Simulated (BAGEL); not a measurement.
**CH4BBrO (SMILES CB(O)Br) at HF/6-31G(d) (density fitting with qzvpp-jkfit, spherical functions)**

Aim: the vertical singlet–triplet gap of CH4BBrO at HF/6-31G* (density fitting with qzvpp-jkfit, spherical functions), from 2 runs. 

The calculation is run with BAGEL 1.2.2.

4 further runs of the same task are left out: 3 that didn't finish, 1 set aside as unsound or not needed.

## (1) Starting point

CH4BBrO: 8 atoms, total charge 0, spin state singlet. As SMILES, `CB(O)Br`. The shape is that of a PBE0-D4/def2-TZVP optimisation. This is one conformer, not always the lowest.

Bond lengths: C1–B2 1.554 Å, B2–O3 1.344 Å, B2–Br4 1.955 Å, C1–H5 1.091 Å, C1–H6 1.094 Å, C1–H7 1.094 Å, O3–H8 0.962 Å. Angles: C1–B2–O3 122.1°, C1–B2–Br4 119.9°, O3–B2–Br4 118.1°, B2–C1–H5 111.8°, B2–C1–H6 110.5°, B2–C1–H7 110.5°, B2–O3–H8 113.9°, H5–C1–H6 108.9°, H5–C1–H7 108.9°, H6–C1–H7 106.0°.

## (2) The energy at HF/6-31G(d) (density fitting with qzvpp-jkfit, spherical functions)

Contents of input.json:

```json
{ "bagel": [

{
  "title": "molecule",
  "basis": "6-31gs.json",
  "df_basis": "qzvpp-jkfit",
  "angstrom": true,
  "geometry": [
    { "atom": "C", "xyz": [   -0.157500,    1.030000,   -0.016200 ] },
    { "atom": "B", "xyz": [    0.058600,   -0.507900,   -0.065800 ] },
    { "atom": "O", "xyz": [    0.692300,   -1.171800,    0.916700 ] },
    { "atom": "Br", "xyz": [   -0.601000,   -1.534600,   -1.593500 ] },
    { "atom": "H", "xyz": [    0.258300,    1.468600,    0.892300 ] },
    { "atom": "H", "xyz": [    0.304000,    1.509100,   -0.884400 ] },
    { "atom": "H", "xyz": [   -1.223400,    1.268900,   -0.070100 ] },
    { "atom": "H", "xyz": [    0.760700,   -2.119300,    0.765200 ] }
  ]
},
{ "title": "hf" },
{ "title": "print", "file": "orbitals.molden", "orbitals": true }

]}
```

The basis set 6-31G* is read from a file made from the Basis Set Exchange's data (not shown).

Run with:

```sh
BAGEL_NUM_THREADS=1 BAGEL input.json > input.out
```

What it wrote:

```text
* using 1 threads per process

  ===============================================================
  ===============================================================

  *** Geometry ***

  { "atom" : "C", "xyz" : [     -0.297632,      1.946418,     -0.030614 ] },
  { "atom" : "B", "xyz" : [      0.110738,     -0.959792,     -0.124344 ] },
  { "atom" : "O", "xyz" : [      1.308257,     -2.214381,      1.732312 ] },
  { "atom" : "Br", "xyz" : [     -1.135725,     -2.899974,     -3.011279 ] },
  { "atom" : "H", "xyz" : [      0.488116,      2.775252,      1.686203 ] },
  { "atom" : "H", "xyz" : [      0.574477,      2.851786,     -1.671274 ] },
  { "atom" : "H", "xyz" : [     -2.311891,      2.397873,     -0.132470 ] },
  { "atom" : "H", "xyz" : [      1.437515,     -4.004897,      1.446018 ] },

  Number of auxiliary basis functions:      565

  Since a DF basis is specified, we compute 2- and 3-index integrals:
    o Being stored without compression. Storage requirement is 0.030 GB

  Number of basis functions:       82
  Number of electrons      :       58

    * METHOD: MOLECULE                             0.40

  *** RHF ***

  === Nuclear Repulsion ===
   219.0955069581

      * DIIS with orbital gradients will be used.

  === RHF iteration (6-31gs.json) ===
      0      -2711.78228090          0.01757589           0.10
      1      -2711.90073368          0.01033781           0.10
      2      -2711.94643503          0.00155986           0.11
      3      -2711.94802118          0.00043910           0.10
      4      -2711.94813660          0.00008519           0.10
      5      -2711.94814472          0.00002316           0.10
      6      -2711.94814558          0.00000696           0.09
      7      -2711.94814565          0.00000220           0.10
      8      -2711.94814566          0.00000066           0.09
      9      -2711.94814566          0.00000028           0.12
     10      -2711.94814566          0.00000007           0.11
     11      -2711.94814566          0.00000002           0.10
     12      -2711.94814566          0.00000001           0.10
    * SCF iteration converged.

    * Permanent dipole moment:
           (   -0.166030,     0.015966,    -0.303311) a.u.

    * METHOD: HF                                   1.68

    * METHOD: PRINT                                0.02

  ===============================================================
```

Wall time 2.2 s (1 thread of Arm Neoverse V1, shared host); peak memory 0.14 GiB.

## (3) The triplet, same level

Contents of input.json:

```json
{ "bagel" : [

{
  "title" : "molecule",
  "basis" : "6-31gs.json",
  "df_basis" : "qzvpp-jkfit",
  "angstrom" : "true",
  "geometry" : [
    { "atom" : "C", "xyz" : [   -0.157500,    1.030000,   -0.016200 ] },
    { "atom" : "B", "xyz" : [    0.058600,   -0.507900,   -0.065800 ] },
    { "atom" : "O", "xyz" : [    0.692300,   -1.171800,    0.916700 ] },
    { "atom" : "Br", "xyz" : [   -0.601000,   -1.534600,   -1.593500 ] },
    { "atom" : "H", "xyz" : [    0.258300,    1.468600,    0.892300 ] },
    { "atom" : "H", "xyz" : [    0.304000,    1.509100,   -0.884400 ] },
    { "atom" : "H", "xyz" : [   -1.223400,    1.268900,   -0.070100 ] },
    { "atom" : "H", "xyz" : [    0.760700,   -2.119300,    0.765200 ] }
  ]
},
{ "title" : "uhf", "nopen" : 2 },
{ "title" : "print", "file" : "orbitals.molden", "orbitals" : "true" }

]}
```

The basis set 6-31G* is read from a file made from the Basis Set Exchange's data (not shown).

Run with:

```sh
BAGEL_NUM_THREADS=1 BAGEL input.json > input.out
```

What it wrote:

```text
* using 1 threads per process

  ===============================================================
  ===============================================================

  *** Geometry ***

  { "atom" : "C", "xyz" : [     -0.297632,      1.946418,     -0.030614 ] },
  { "atom" : "B", "xyz" : [      0.110738,     -0.959792,     -0.124344 ] },
  { "atom" : "O", "xyz" : [      1.308257,     -2.214381,      1.732312 ] },
  { "atom" : "Br", "xyz" : [     -1.135725,     -2.899974,     -3.011279 ] },
  { "atom" : "H", "xyz" : [      0.488116,      2.775252,      1.686203 ] },
  { "atom" : "H", "xyz" : [      0.574477,      2.851786,     -1.671274 ] },
  { "atom" : "H", "xyz" : [     -2.311891,      2.397873,     -0.132470 ] },
  { "atom" : "H", "xyz" : [      1.437515,     -4.004897,      1.446018 ] },

  Number of auxiliary basis functions:      565

  Since a DF basis is specified, we compute 2- and 3-index integrals:
    o Being stored without compression. Storage requirement is 0.030 GB

  Number of basis functions:       82
  Number of electrons      :       58

    * METHOD: MOLECULE                             0.38

  *** Open-shell HF ***

  === Nuclear Repulsion ===
   219.0955069581

      * DIIS with orbital gradients will be used.

  === UHF iteration (6-31gs.json) ===
      0      -2711.46049380          0.03882415           0.21
      1      -2711.60097499          0.02379994           0.20
      2      -2711.64922763          0.01544940           0.20
      3      -2711.67863296          0.00157608           0.19
      4      -2711.68088788          0.00088623           0.20
      5      -2711.68201387          0.00070981           0.19
      6      -2711.68344823          0.00043138           0.20
      7      -2711.68393775          0.00037043           0.20
      8      -2711.68430341          0.00030908           0.20
      9      -2711.68481223          0.00022993           0.21
     10      -2711.68517825          0.00010086           0.21
     11      -2711.68522075          0.00005470           0.21
     12      -2711.68522873          0.00002165           0.21
     13      -2711.68523030          0.00000950           0.21
     14      -2711.68523066          0.00000414           0.21
     15      -2711.68523074          0.00000181           0.20
     16      -2711.68523076          0.00000109           0.20
     17      -2711.68523076          0.00000079           0.19
     18      -2711.68523077          0.00000060           0.20
     19      -2711.68523077          0.00000045           0.21
     20      -2711.68523077          0.00000028           0.22
     21      -2711.68523077          0.00000019           0.20
     22      -2711.68523077          0.00000014           0.21
     23      -2711.68523077          0.00000013           0.20
     24      -2711.68523077          0.00000012           0.21
     25      -2711.68523077          0.00000012           0.20
     26      -2711.68523077          0.00000012           0.20
     27      -2711.68523077          0.00000012           0.19
     28      -2711.68523077          0.00000012           0.19
     29      -2711.68523077          0.00000012           0.20
     30      -2711.68523077          0.00000012           0.19
     31      -2711.68523077          0.00000012           0.19
     32      -2711.68523077          0.00000012           0.19
     33      -2711.68523077          0.00000012           0.19
     34      -2711.68523077          0.00000011           0.19
     35      -2711.68523076          0.00000010           0.20
     36      -2711.68523076          0.00000010           0.20
     37      -2711.68523076          0.00000008           0.20
     38      -2711.68523076          0.00000007           0.20
     39      -2711.68523075          0.00000005           0.20
     40      -2711.68523075          0.00000003           0.20
     41      -2711.68523075          0.00000001           0.20
     42      -2711.68523075          0.00000001           0.20
    * SCF iteration converged.

    * S^2 (UHF) is 2.0175

    * Permanent dipole moment:
           (    0.514795,     1.217829,     1.315392) a.u.

    * METHOD: UHF                                  8.94

    * METHOD: PRINT                                0.02

  ===============================================================
```

It took 9.6 s on 1 thread of Arm Neoverse V1, shared host; peak memory 0.14 GiB.

## (4) What came out

At HF/6-31G* (density fitting with qzvpp-jkfit, spherical functions):

| quantity | value |
| --- | --- |
| singlet: total energy | -2711.94815 Eh |
| singlet: dipole moment | 0.88 D |
| singlet: HOMO energy | -11.27 eV |
| singlet: LUMO energy | 4.15 eV |
| singlet: HOMO–LUMO gap | 15.43 eV |
| triplet: total energy | -2711.68523 Eh |
| triplet: dipole moment | 4.74 D |
| triplet: ⟨S²⟩ | 2.018 |
| vertical energy of the triplet above the singlet | 7.154 eV |

What this shows: At this shape the triplet lies 7.15 eV (165 kcal/mol) above the singlet.
